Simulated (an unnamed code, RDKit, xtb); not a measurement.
# C3H10OSSi: which of the isomers drawn lies lowest?, part 2 of 2

Which of a sample of isomers of C3H10OSSi is the most stable in the gas at 298.15 K, and what are its properties? The sample is small against all isomers, and the most stable one of this formula need not be in it.

xtb, the unnamed code and PySCF; isolated molecules.

## (9) Last filter: a higher level

Single points at CCSD(T)/def2-SVP + MP2/def2-TZVPP - MP2/def2-SVP on the refined geometries decide the order.

c977b, CCSD(T)/def2-SVP:

File input.yaml:

```yaml
crystal:
  periodic: [false, false, false]
  atoms:
    - {symbol: C, position_ang: [-0.442837, -1.005008, -1.425705]}
    - {symbol: C, position_ang: [-0.724745, -0.526895, 0.008257]}
    - {symbol: C, position_ang: [0.455806, -0.812057, 0.947094]}
    - {symbol: O, position_ang: [0.111693, 2.096236, -0.641434]}
    - {symbol: S, position_ang: [-1.714478, 2.050776, 1.967088]}
    - {symbol: Si, position_ang: [-1.203931, 1.292710, 0.005594]}
    - {symbol: H, position_ang: [0.419042, -0.470169, -1.855894]}
    - {symbol: H, position_ang: [-1.304896, -0.838908, -2.092288]}
    - {symbol: H, position_ang: [-0.212032, -2.083723, -1.442477]}
    - {symbol: H, position_ang: [-1.615465, -1.059353, 0.391087]}
    - {symbol: H, position_ang: [1.351888, -0.250579, 0.636414]}
    - {symbol: H, position_ang: [0.225246, -0.535367, 1.988229]}
    - {symbol: H, position_ang: [0.714688, -1.884264, 0.940046]}
    - {symbol: H, position_ang: [-2.451280, 1.535251, -0.775393]}
    - {symbol: H, position_ang: [0.074633, 3.060296, -0.639479]}
    - {symbol: H, position_ang: [-0.509600, 1.766629, 2.515036]}
basis:
  gaussian:
    orbitals: def2-SVP
correlation:
  method: ccsd_t
  frozen_orbitals: {H: 0, S: 5, Si: 5, O: 1, C: 1}
```

Command:

```bash
$ dft run input.yaml --threads 4 --pin off --max-ram 7830MiB --events-out events.jsonl --progress --plain --runs-dir runs
```

The log of the run, cut to the lines that bear on the results:

```text
Warning: RAYON_NUM_THREADS=4 ignored (pool sized by the plan → 4); use --threads N
Functional definition: HF
  name "HF"
[...]
1417 factors; integrals over basis functions are off by at most 1.3e-3 eV
[...]
mean field -23959.01103430 eV, -880.4774155095 hartree, gradient 2.0e-6 eV, S^2 0.000000; 0 other end points of the search recorded, 0 dependent functions left out
14 core orbitals not correlated: weight in the atoms' cores, before any rotation towards them, 1.000 or more for the frozen orbitals, at most 0.000 for the correlated occupied ones
reference -23959.01103430 eV, -880.4774155095 hartree; 19, 19 occupied and 109, 109 virtual orbitals, 1417 factors
second order -23.22435324 eV of doubles, -0.00000000 eV of singles
cycle   1  -24.49783834 eV  change    -1.3e0 eV  update   1.0e-1
[...]
cycle   8  -25.23102603 eV  change    1.3e-5 eV  update   3.5e-5
perturbative correction -0.70570308 eV, -0.0259341100 hartree
Total energy: -23984.94776341 eV, -881.4305727239 hartree
```

It took 23 s on 4 threads of Arm Neoverse V1, shared host; peak memory 1.1 GiB.

## (10) c977b at MP2/def2-TZVPP

Edit input.yaml of step 9 so:

```diff
@@ -21,5 +21,5 @@
   gaussian:
-    orbitals: def2-SVP
+    orbitals: def2-TZVPP
 correlation:
-  method: ccsd_t
+  method: mp2
   frozen_orbitals: {H: 0, S: 5, Si: 5, O: 1, C: 1}
```

Command:

```bash
$ dft run input.yaml --threads 4 --pin off --max-ram 7830MiB --events-out events.jsonl --progress --plain --runs-dir runs
```

The log of the run:

```text
Warning: RAYON_NUM_THREADS=4 ignored (pool sized by the plan → 4); use --threads N
[... 2 set-up lines as earlier in the session ...]
  exchange = exact_x
  correlation = 0
2013 factors; integrals over basis functions are off by at most 1.1e-3 eV
mean field evaluation 1: about -23965.8897 eV, gradient 4.8e1 eV
mean field evaluation 2: about -23966.2177 eV, gradient 4.8e1 eV
mean field evaluation 4: about -23971.7309 eV, gradient 5.2e0 eV
mean field evaluation 8: about -23971.8334 eV, gradient 3.4e-1 eV
mean field evaluation 16: about -23971.8341 eV, gradient 9.1e-7 eV
mean field -23971.83407077 eV, -880.9486534081 hartree, gradient 9.1e-7 eV, S^2 0.000000; 0 other end points of the search recorded, 0 dependent functions left out
14 core orbitals not correlated: weight in the atoms' cores, before any rotation towards them, 1.000 or more for the frozen orbitals, at most 0.000 for the correlated occupied ones
reference -23971.83407077 eV, -880.9486534081 hartree; 19, 19 occupied and 315, 315 virtual orbitals, 2013 factors
second order -29.27218883 eV of doubles, -0.00000000 eV of singles
Total energy: -24001.10625960 eV, -882.0243865063 hartree
```

It took 9.3 s on 4 threads of Arm Neoverse V1, shared host; peak memory 1.2 GiB.

## (11) c498a at CCSD(T)/def2-SVP

File input.yaml:

```yaml
crystal:
  periodic: [false, false, false]
  atoms:
    - {symbol: C, position_ang: [0.403504, -2.246933, -0.935102]}
    - {symbol: C, position_ang: [0.692642, -1.077839, 0.017334]}
    - {symbol: C, position_ang: [-1.536219, 2.819924, 1.358440]}
    - {symbol: O, position_ang: [-1.164994, 0.740834, -1.399107]}
    - {symbol: S, position_ang: [-0.025156, 1.767263, 1.372900]}
    - {symbol: Si, position_ang: [-0.711872, 0.167349, 0.110071]}
    - {symbol: H, position_ang: [-0.474306, -2.826295, -0.604945]}
    - {symbol: H, position_ang: [0.187891, -1.886230, -1.953544]}
    - {symbol: H, position_ang: [1.255147, -2.943249, -0.997090]}
    - {symbol: H, position_ang: [0.892573, -1.442864, 1.040394]}
    - {symbol: H, position_ang: [1.607056, -0.540582, -0.292802]}
    - {symbol: H, position_ang: [-1.966657, -0.434888, 0.631381]}
    - {symbol: H, position_ang: [-0.496302, 1.254484, -1.869135]}
    - {symbol: H, position_ang: [-1.263033, 3.785658, 1.804156]}
    - {symbol: H, position_ang: [-2.338546, 2.361732, 1.954010]}
    - {symbol: H, position_ang: [-1.886239, 2.981552, 0.329790]}
basis:
  gaussian:
    orbitals: def2-SVP
correlation:
  method: ccsd_t
  frozen_orbitals: {H: 0, S: 5, Si: 5, O: 1, C: 1}
```

Command:

```bash
$ dft run input.yaml --threads 4 --pin off --max-ram 7830MiB --events-out events.jsonl --progress --plain --runs-dir runs
```

The log of the run, cut to the lines that bear on the results:

```text
Warning: RAYON_NUM_THREADS=4 ignored (pool sized by the plan → 4); use --threads N
[... 2 set-up lines as earlier in the session ...]
[...]
1414 factors; integrals over basis functions are off by at most 1.2e-3 eV
[...]
mean field -23958.83080850 eV, -880.4707923335 hartree, gradient 2.8e-6 eV, S^2 0.000000; 0 other end points of the search recorded, 0 dependent functions left out
14 core orbitals not correlated: weight in the atoms' cores, before any rotation towards them, 1.000 or more for the frozen orbitals, at most 0.000 for the correlated occupied ones
reference -23958.83080850 eV, -880.4707923335 hartree; 19, 19 occupied and 109, 109 virtual orbitals, 1414 factors
second order -23.13381872 eV of doubles, -0.00000000 eV of singles
cycle   1  -24.40692544 eV  change    -1.3e0 eV  update   1.0e-1
[...]
cycle   8  -25.14754063 eV  change    2.9e-5 eV  update   4.3e-5
perturbative correction -0.70242017 eV, -0.0258134651 hartree
Total energy: -23984.68076929 eV, -881.4207608711 hartree
```

It took 23 s on 4 threads of Arm Neoverse V1, shared host; peak memory 1.1 GiB.

## (12) Putting it together

Energies in kcal/mol from c977b; G adds the thermal terms to the CCSD(T)/def2-SVP + MP2/def2-TZVPP - MP2/def2-SVP energy. The columns left of the relaxed level are at the tight-binding geometries.

| label | SMILES | spin | GFN2-xTB | HF/STO-3G | r2SCAN-D4/def2-SVP | B3LYP-D3(BJ)/def2-SVP | HF/def2-SVP | MP2/def2-SVP | CCSD(T)/def2-SVP + MP2/def2-TZVPP - MP2/def2-SVP | G | share at equilibrium | T1 |
| --- | --- | --- | --- | --- | --- | --- | --- | --- | --- | --- | --- | --- |
| c977b | CC(C)[Si@H](O)S | singlet | 0.0 | 0.0 | 0.0 | 0.0 | 0.0 | 0.0 | 0.0 | 0.0 | 99.9 % | 0.010 |
| c498a | CC[Si@H](O)SC | singlet | 5.4 | -3.1 | 4.8 | 4.4 | 4.2 | 6.2 | 4.0 | 4.4 | 0.1 % | 0.010 |
| c361d | CCCS[SiH2]O | singlet | -5.2 | 8.8 | 14.9 | 12.7 | 12.5 | 13.3 | 12.9 | 13.3 | < 0.1 % | 0.010 |

Lowest found: c977b, `CC(C)[Si@H](O)S`, a singlet. Bond lengths: C1–C2 1.538 Å, C2–C3 1.535 Å, C2–Si6 1.882 Å, O4–Si6 1.672 Å, S5–Si6 2.164 Å, C1–H7 1.102 Å, C1–H8 1.102 Å, C1–H9 1.103 Å, C2–H10 1.106 Å, C3–H11 1.102 Å, C3–H12 1.102 Å, C3–H13 1.103 Å, Si6–H14 1.492 Å, O4–H15 0.965 Å, S5–H16 1.354 Å. Some angles: C1–C2–C3 111.8°, C1–C2–Si6 110.2°, C3–C2–Si6 112.1°, C2–Si6–O4 105.4°, C2–Si6–S5 113.4°, O4–Si6–S5 111.6°, C1–C2–H10 108.7°, C3–C2–H10 108.6°, Si6–C2–H10 105.1°, C2–C1–H7 110.9°.

```xyz
16

C    -0.4428   -1.0050   -1.4257
C    -0.7247   -0.5269    0.0083
C     0.4558   -0.8121    0.9471
O     0.1117    2.0962   -0.6414
S    -1.7145    2.0508    1.9671
Si   -1.2039    1.2927    0.0056
H     0.4190   -0.4702   -1.8559
H    -1.3049   -0.8389   -2.0923
H    -0.2120   -2.0837   -1.4425
H    -1.6155   -1.0594    0.3911
H     1.3519   -0.2506    0.6364
H     0.2252   -0.5354    1.9882
H     0.7147   -1.8843    0.9400
H    -2.4513    1.5353   -0.7754
H     0.0746    3.0603   -0.6395
H    -0.5096    1.7666    2.5150
```

## (13) Results

What follows sums up all 2 parts.

| quantity | value |
| --- | --- |
| lowest structure found | CC(C)[Si@H](O)S, singlet |
| next finalist | CC[Si@H](O)SC, singlet, 4.4 kcal/mol higher in G |
| share at equilibrium, among the finalists | 99.9 % |
| funnel | 29 starts, 29 minima at GFN2-xTB, 14 screening runs, 3 relaxed, 3 ranked |

What this shows: The search ends on `CC(C)[Si@H](O)S`. Among the finalists first place is clear (4.4 kcal/mol); structures outside the list aren't covered. r2SCAN-D4/def2-SVP, B3LYP-D3(BJ)/def2-SVP, HF/def2-SVP and MP2/def2-SVP already put its bonding pattern lowest among the structures in one piece; GFN2-xTB favours the singlet CCCS[SiH2]O (c361c, not a finalist); HF/STO-3G favours the singlet CC[Si@H](O)SC. 9 minima inside the window were never screened. The search is not exhaustive (a finite list of starts, one conformer a finalist), so a lower isomer can't be ruled out. Only 8 drawn patterns were tried, so whole families of isomers are missing, and the result ranks this sample alone.
